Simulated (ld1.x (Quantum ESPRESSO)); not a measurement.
# Pseudopotential generation for manganese: TM, LDA (PW92), part 2 of 2

Do these settings give a usable potential? It is generated, then checked for transferability, scattering, ghosts and hardness.

ld1.x (Quantum ESPRESSO) 7.5; LDA (PW92), scalar-relativistic. Step numbers count through all parts.

### 3 Testing the new file in other configurations

The input, Mn.test.in:

```
 &input
   title='Mn', zed=25., rel=1, dft='PW', iswitch=2,
   config='[Ar] 3d5 4s1 4p1'
 /
 &test
   file_pseudo='Mn.UPF', nconf=10,
   configts(1)='3s2 3p6 3d5 4s1 4p1',
   configts(2)='3s2 3p6 3d5 4s2 4p0',
   configts(3)='3s2 3p6 3d5 4s1 4p0',
   configts(4)='3s2 3p6 3d5 4s0 4p0',
   configts(5)='3s1 3p6 3d5 4s2 4p0',
   configts(6)='3s2 3p6 3d5 4s0 4p2',
   configts(7)='3s2 3p6 3d4 4s0 4p0',
   configts(8)='3s2 3p6 3d4 4s2 4p0',
   configts(9)='3s2 3p6 3d5 4s1 4p1', lsdts(9)=1,
   configts(10)='3s2 3p6 3d5 4s2 4p0', lsdts(10)=1
 /
```

The run is started by

```console
ld1.x < Mn.test.in > Mn.test.out
```

Mn.test.out, the pseudopotential blocks, each with the warnings that came before it:

```text
     ---------------------- Testing the pseudopotential ----------------------

     Mn
     scalar relativistic calculation

     atomic number is 25.00   valence charge is 15.00
     dft =PW   lsd =0 sic =0 latt =0  beta=0.20 tr2=1.0E-14
     mesh =1187 r(mesh) = 100.09544 xmin = -7.00 dx = 0.01250

     n l     nl             e AE (Ry)        e PS (Ry)    De AE-PS (Ry)
     1 0     3S   1( 2.00)       -6.39628       -6.39628       -0.00000
     2 1     3P   1( 6.00)       -4.12400       -4.12408        0.00008
     3 2     3D   1( 5.00)       -0.62948       -0.62939       -0.00009
     2 0     4S   1( 1.00)       -0.46169       -0.49569        0.03400  !
     3 1     4P   1( 1.00)       -0.16458       -0.16517        0.00059

     eps = 6.6E-15  iter = 14

     Etot =   -2311.994649 Ry,   -1155.997324 Ha,  -31456.289693 eV
     Etotps =  -221.242190 Ry,    -110.621095 Ha,   -3010.153337 eV

     Ekin =     108.706382 Ry,      54.353191 Ha,    1479.025677 eV
     Encl =    -454.468488 Ry,    -227.234244 Ha,   -6183.358780 eV
     Ehrt =     174.204013 Ry,      87.102007 Ha,    2370.166343 eV
     Ecxc =     -36.629833 Ry,     -18.314916 Ha,    -498.374265 eV
     (Ecc =     -11.525946 Ry,      -5.762973 Ha,    -156.818482 eV)
     Epseu=     -13.054264 Ry,      -6.527132 Ha,    -177.612311 eV

     ---------------------- End of pseudopotential test ----------------------

     ---------------------- Testing the pseudopotential ----------------------

     Mn
     [...]
     n l     nl             e AE (Ry)        e PS (Ry)    De AE-PS (Ry)
     1 0     3S   1( 2.00)       -6.27732       -6.26099       -0.01633  !
     2 1     3P   1( 6.00)       -4.00492       -3.99020       -0.01472  !
     3 2     3D   1( 5.00)       -0.51516       -0.50119       -0.01397  !
     2 0     4S   1( 2.00)       -0.38828       -0.41286        0.02459  !
     3 1     4P   1( 0.00)       -0.10807       -0.11117        0.00311

     eps = 3.1E-15  iter = 17

     Etot =   -2312.282994 Ry,   -1156.141497 Ha,  -31460.212834 eV
     Etotps =  -221.558694 Ry,    -110.779347 Ha,   -3014.459593 eV
     dEtot_ae =      -0.288345 Ry
     dEtot_ps =      -0.316504 Ry,   Delta E=       0.028158 Ry

     [...]
     ---------------------- End of pseudopotential test ----------------------

     ---------------------- Testing the pseudopotential ----------------------

     Mn
     [...]
     n l     nl             e AE (Ry)        e PS (Ry)    De AE-PS (Ry)
     1 0     3S   1( 2.00)       -6.88757       -6.90057        0.01300  !
     2 1     3P   1( 6.00)       -4.61578       -4.62911        0.01332  !
     3 2     3D   1( 5.00)       -1.11826       -1.13173        0.01347  !
     2 0     4S   1( 1.00)       -0.89400       -0.95519        0.06119  !
     3 1     4P   1( 0.00)       -0.54310       -0.57349        0.03039  !

     eps = 3.5E-15  iter = 12

     Etot =   -2311.647476 Ry,   -1155.823738 Ha,  -31451.566162 eV
     Etotps =  -220.881347 Ry,    -110.440673 Ha,   -3005.243818 eV
     dEtot_ae =       0.347173 Ry
     dEtot_ps =       0.360843 Ry,   Delta E=      -0.013670 Ry

     [...]
     ---------------------- End of pseudopotential test ----------------------

     ---------------------- Testing the pseudopotential ----------------------

     Mn
     [...]
     n l     nl             e AE (Ry)        e PS (Ry)    De AE-PS (Ry)
     1 0     3S   1( 2.00)       -7.59333       -7.64650        0.05317  !
     2 1     3P   1( 6.00)       -5.32158       -5.37240        0.05082  !
     3 2     3D   1( 5.00)       -1.80966       -1.86088        0.05122  !
     2 0     4S   1( 0.00)       -1.43895       -1.56563        0.12668  !
     3 1     4P   1( 0.00)       -1.02183       -1.11524        0.09342  !

     eps = 1.4E-15  iter = 11

     Etot =   -2310.481058 Ry,   -1155.240529 Ha,  -31435.696246 eV
     Etotps =  -219.625713 Ry,    -109.812856 Ha,   -2988.160049 eV
     dEtot_ae =       1.513590 Ry
     dEtot_ps =       1.616477 Ry,   Delta E=      -0.102886 Ry

     [...]
     ---------------------- End of pseudopotential test ----------------------

     ---------------------- Testing the pseudopotential ----------------------

     Mn
     [...]
     n l     nl             e AE (Ry)        e PS (Ry)    De AE-PS (Ry)
     1 0     3S   1( 1.00)       -7.44828       -7.43026       -0.01802  !
     2 1     3P   1( 6.00)       -5.15747       -5.12795       -0.02952  !
     3 2     3D   1( 5.00)       -1.58483       -1.56219       -0.02264  !
     2 0     4S   1( 2.00)       -1.02344       -1.07719        0.05375  !
     3 1     4P   1( 0.00)       -0.63051       -0.63774        0.00722  !

     eps = 3.1E-15  iter = 17

     Etot =   -2305.443419 Ry,   -1152.721710 Ha,  -31367.155676 eV
     Etotps =  -214.734626 Ry,    -107.367313 Ha,   -2921.613429 eV
     dEtot_ae =       6.551229 Ry
     dEtot_ps =       6.507563 Ry,   Delta E=       0.043666 Ry

     [...]
     ---------------------- End of pseudopotential test ----------------------

     ---------------------- Testing the pseudopotential ----------------------

     Mn
     [...]
     n l     nl             e AE (Ry)        e PS (Ry)    De AE-PS (Ry)
     1 0     3S   1( 2.00)       -6.50050       -6.51837        0.01787  !
     2 1     3P   1( 6.00)       -4.22817       -4.24408        0.01591  !
     3 2     3D   1( 5.00)       -0.72864       -0.74310        0.01446  !
     2 0     4S   1( 0.00)       -0.52128       -0.56408        0.04280  !
     3 1     4P   1( 2.00)       -0.20794       -0.20898        0.00104

     eps = 3.1E-15  iter = 16

     Etot =   -2311.689258 Ry,   -1155.844629 Ha,  -31452.134640 eV
     Etotps =  -220.899082 Ry,    -110.449541 Ha,   -3005.485115 eV
     dEtot_ae =       0.305391 Ry
     dEtot_ps =       0.343108 Ry,   Delta E=      -0.037717 Ry

     [...]
     ---------------------- End of pseudopotential test ----------------------

     ---------------------- Testing the pseudopotential ----------------------

     Mn
     [...]
     n l     nl             e AE (Ry)        e PS (Ry)    De AE-PS (Ry)
     1 0     3S   1( 2.00)       -8.92342       -8.98354        0.06013  !
     2 1     3P   1( 6.00)       -6.63290       -6.68549        0.05259  !
     3 2     3D   1( 4.00)       -3.04968       -3.10299        0.05331  !
     2 0     4S   1( 0.00)       -2.21712       -2.39846        0.18134  !
     3 1     4P   1( 0.00)       -1.71334       -1.83269        0.11935  !

     eps = 4.1E-15  iter = 10

     Etot =   -2308.069150 Ry,   -1154.034575 Ha,  -31402.880565 eV
     Etotps =  -217.161104 Ry,    -108.580552 Ha,   -2954.627337 eV
     dEtot_ae =       3.925499 Ry
     dEtot_ps =       4.081086 Ry,   Delta E=      -0.155587 Ry

     [...]
     ---------------------- End of pseudopotential test ----------------------

     ---------------------- Testing the pseudopotential ----------------------

     Mn
     [...]
     n l     nl             e AE (Ry)        e PS (Ry)    De AE-PS (Ry)
     1 0     3S   1( 2.00)       -7.34758       -7.32068       -0.02690  !
     2 1     3P   1( 6.00)       -5.06052       -5.03398       -0.02654  !
     3 2     3D   1( 4.00)       -1.50717       -1.48157       -0.02560  !
     2 0     4S   1( 2.00)       -1.01343       -1.06408        0.05065  !
     3 1     4P   1( 0.00)       -0.62548       -0.63420        0.00871  !

     eps = 8.6E-15  iter = 19

     Etot =   -2311.294352 Ry,   -1155.647176 Ha,  -31446.761676 eV
     Etotps =  -220.588485 Ry,    -110.294242 Ha,   -3001.259233 eV
     dEtot_ae =       0.700296 Ry
     dEtot_ps =       0.653705 Ry,   Delta E=       0.046592 Ry

     [...]
     ---------------------- End of pseudopotential test ----------------------

     BEWARE! Errors in PS-KS equations
     ---------------------- Testing the pseudopotential ----------------------

     Mn
     [...]
     n l     nl             e AE (Ry)        e PS (Ry)    De AE-PS (Ry)
     1 0     3S   1( 1.00)       -6.47986       -6.48025        0.00039
     2 1     3P   1( 3.00)       -4.20601       -4.21301        0.00700  !
     3 2     3D   1( 5.00)       -0.70769       -0.70787        0.00018
     2 0     4S   1( 1.00)       -0.50327       -0.53223        0.02896  !
     3 1     4P   1( 1.00)       -0.19101       -0.18719       -0.00382
     1 0     3S   2( 1.00)       -6.10789       -6.10100       -0.00689  !
     2 1     3P   2( 3.00)       -3.84070       -3.83008       -0.01062  !
     3 2     3D   2( 0.00)       -0.36541       -0.37214        0.00673  !
     2 0     4S   2( 0.00)       -0.30408       -0.38183        0.07776  !
     3 1     4P   2( 0.00)       -0.06390       -0.08307        0.01917  !

     eps = 1.2E-15  iter = 17

     Etot =   -2312.491260 Ry,   -1156.245630 Ha,  -31463.046438 eV
     Etotps =  -221.722109 Ry,    -110.861055 Ha,   -3016.682975 eV
     dEtot_ae =      -0.496612 Ry
     dEtot_ps =      -0.479919 Ry,   Delta E=      -0.016692 Ry

     [...]
     ---------------------- End of pseudopotential test ----------------------

     ---------------------- Testing the pseudopotential ----------------------

     Mn
     [...]
     n l     nl             e AE (Ry)        e PS (Ry)    De AE-PS (Ry)
     1 0     3S   1( 1.00)       -6.38306       -6.36399       -0.01907  !
     2 1     3P   1( 3.00)       -4.10915       -4.09837       -0.01078  !
     3 2     3D   1( 5.00)       -0.61095       -0.59444       -0.01651  !
     2 0     4S   1( 1.00)       -0.41835       -0.44075        0.02239  !
     3 1     4P   1( 0.00)       -0.12182       -0.12202        0.00020
     1 0     3S   2( 1.00)       -6.02023       -5.99621       -0.02401  !
     2 1     3P   2( 3.00)       -3.75518       -3.72828       -0.02690  !
     3 2     3D   2( 0.00)       -0.30475       -0.29017       -0.01458  !
     2 0     4S   2( 1.00)       -0.34166       -0.36657        0.02490  !
     3 1     4P   2( 0.00)       -0.09220       -0.09773        0.00553  !

     eps = 6.2E-15  iter = 15

     Etot =   -2312.668648 Ry,   -1156.334324 Ha,  -31465.459924 eV
     Etotps =  -221.943619 Ry,    -110.971810 Ha,   -3019.696777 eV
     dEtot_ae =      -0.674000 Ry
     dEtot_ps =      -0.701430 Ry,   Delta E=       0.027430 Ry

     [...]
     ---------------------- End of pseudopotential test ----------------------
```

1 test gave no usable energy difference.

Excitation and ionisation energies from 3s2 3p6 3d5 4s1 4p1, with the error of the potential. Spin-polarised rows fill open shells by Hund's rule and count from the unpolarised reference.

```tsv
valence configuration	charge	ΔE all-electron (eV)	error AE − PS (meV)
3s2 3p6 3d5 4s2 4p0	0	-3.923	+383
3s2 3p6 3d5 4s1 4p0	+1	4.724	-186
3s2 3p6 3d5 4s0 4p0	+2	20.593	-1400
3s1 3p6 3d5 4s2 4p0	+1	89.134	+594
3s2 3p6 3d5 4s0 4p2	0	4.155	-513
3s2 3p6 3d4 4s0 4p0	+3	53.409	-2117
3s2 3p6 3d4 4s2 4p0	+1	9.528	+634
3s2 3p6 3d5 4s2 4p0 (spin-polarised)	0	-9.170	+373
```

### 4 Scattering by logarithmic derivatives

Taken from the files of the generation run. The phase is arctan(r·u′/u) with u = r·R, unwrapped, with energies in Ry. A pole is an energy at which the radial function vanishes at the test radius. The pseudo phase is shifted by a multiple of π to meet the all-electron one at the reference energy. Levels narrower than the energy grid can be missing from the poles. The last column is the largest difference on the grid between −1 and +1 Ry.

```tsv
channel	radius (bohr)	reference (Ry)	poles AE	poles PS	window around the reference with phases within 0.05 rad (Ry)	largest difference near zero (rad)
s	1.61	-6.40	-5.87	-5.87	below -0.6	0.219
p	1.61	-4.12	-3.40	-3.40	below 3.6	0.004
d	1.61	-0.63	0.52	0.53	the whole range	0.001
```

Phases (rad) along the scan:

```
E (Ry)    s AE    s PS    d AE    d PS
 -8.00   1.177   1.175   1.346   1.346
 -7.52   1.055   1.052   1.339   1.339
 -7.04   0.613   0.606   1.330   1.330
 -6.56  -1.023  -1.024   1.320   1.321
 -6.08  -1.500  -1.500   1.309   1.309
 -5.60  -1.629  -1.631   1.297   1.297
 -5.12  -1.692  -1.695   1.282   1.282
 -4.64  -1.733  -1.736   1.264   1.264
 -4.16  -1.765  -1.769   1.241   1.241
 -3.68  -1.792  -1.798   1.213   1.213
 -3.20  -1.818  -1.826   1.174   1.174
 -2.72  -1.845  -1.856   1.119   1.119
 -2.24  -1.873  -1.888   1.030   1.030
 -1.76  -1.904  -1.925   0.861   0.861
 -1.28  -1.941  -1.970   0.445   0.445
 -0.80  -1.984  -2.027  -0.536  -0.536
 -0.32  -2.038  -2.103  -1.215  -1.215
  0.16  -2.107  -2.209  -1.470  -1.469
  0.64  -2.199  -2.367  -1.595  -1.595
  1.12  -2.328  -2.614  -1.675  -1.675
  1.60  -2.511  -2.992  -1.737  -1.736
  2.08  -2.776  -3.457  -1.791  -1.790
  2.56  -3.126  -3.856  -1.845  -1.843
  3.04  -3.503  -4.121  -1.904  -1.900
  3.52  -3.817  -4.291  -1.974  -1.968
  4.00  -4.042  -4.404  -2.063  -2.055
  4.48  -4.197  -4.484  -2.187  -2.173
  4.96  -4.307  -4.544  -2.371  -2.347
```

### 5 Plane-wave convergence, by spherical Bessel functions

This step uses the generator's waves and projectors in a separate script. Basis: spherical Bessel functions vanishing at 20 bohr, q² up to the cutoff; potential fixed at the reference.

All-electron valence levels (Ry): 3s -6.3963, 4s -0.4617, 3d -0.6295, 3p -4.1240, 4p -0.1646. The lowest levels of each channel (Ry) by cutoff; the last column sums, over occupied levels, occupation times the distance from the level at 400 Ry. A positive value at high cutoff is not a bound level.

```
cutoff (Ry)     s #1     s #2     d #1     p #1     p #2    f #1  Σ f·Δε (mRy)
          8  -5.9414  -0.3999   0.0243  -1.7643  -0.0666  0.0940       18531.4
         18  -6.3782  -0.4879   0.0175  -3.2927  -0.1251  0.0940        8306.7
         35  -6.3883  -0.4950  -0.0040  -4.0503  -0.1604  0.0940        3591.2
         55  -6.3958  -0.4954  -0.0782  -4.1160  -0.1648  0.0940        2805.9
         90  -6.3962  -0.4956  -0.2857  -4.1198  -0.1650  0.0940        1744.4
        140  -6.3963  -0.4957  -0.5393  -4.1239  -0.1652  0.0940         451.8
        230  -6.3963  -0.4957  -0.6280  -4.1241  -0.1652  0.0940           6.8
        300  -6.3963  -0.4957  -0.6292  -4.1241  -0.1652  0.0940           0.7
        400  -6.3963  -0.4957  -0.6294  -4.1241  -0.1652  0.0940           0.0
```

The sum stays within 10 mRy from 230 Ry and within 1 mRy from 300 Ry. The sum leaves out empty levels, which can need more. Ghost test: no level below the all-electron spectrum of its channel (s, d, p, f tested).

### 6 What came out

The summary covers parts 1 to 2.

| quantity | value |
| --- | --- |
| cutoffs for 10 and 1 mRy, occupied levels | 230 Ry and 300 Ry |
| bound ghosts | none found |
| largest miss of a reference level | 463 meV (4s) |
| largest test error (AE − PS), unpolarised tests | -2117 meV, for 3s2 3p6 3d4 4s0 4p0 (1 test unsolved) |
| largest phase difference near zero energy, channels read | 0.219 rad |

**Reading.** Already in the reference configuration the 4s level is off by 463 meV; it has no partial wave or projector of its own. The worst unpolarised test, 3s2 3p6 3d4 4s0 4p0, is off by 2117 meV on 53.4 eV; by total energies transferability rates as poor. That test lies far up in energy; among those under 40 eV, nearer to bonding, the largest error is 1400 meV. Of the tests 1 gave no usable energy difference, which is a warning in itself. It counts as very hard, with 230 Ry needed at the looser tolerance. The slowest occupied level is 3d: taken alone it needs 260 Ry to come within 1 mRy, against 120 Ry for 3p. It is free of bound ghosts as far as tested. Of the channels read, s scatters worst near zero energy, by up to 0.22 rad. These are tests on the free atom; a crystal test is still owed.

The calculation behind this took 2.1 s (wall time) on one thread (processor not recorded).
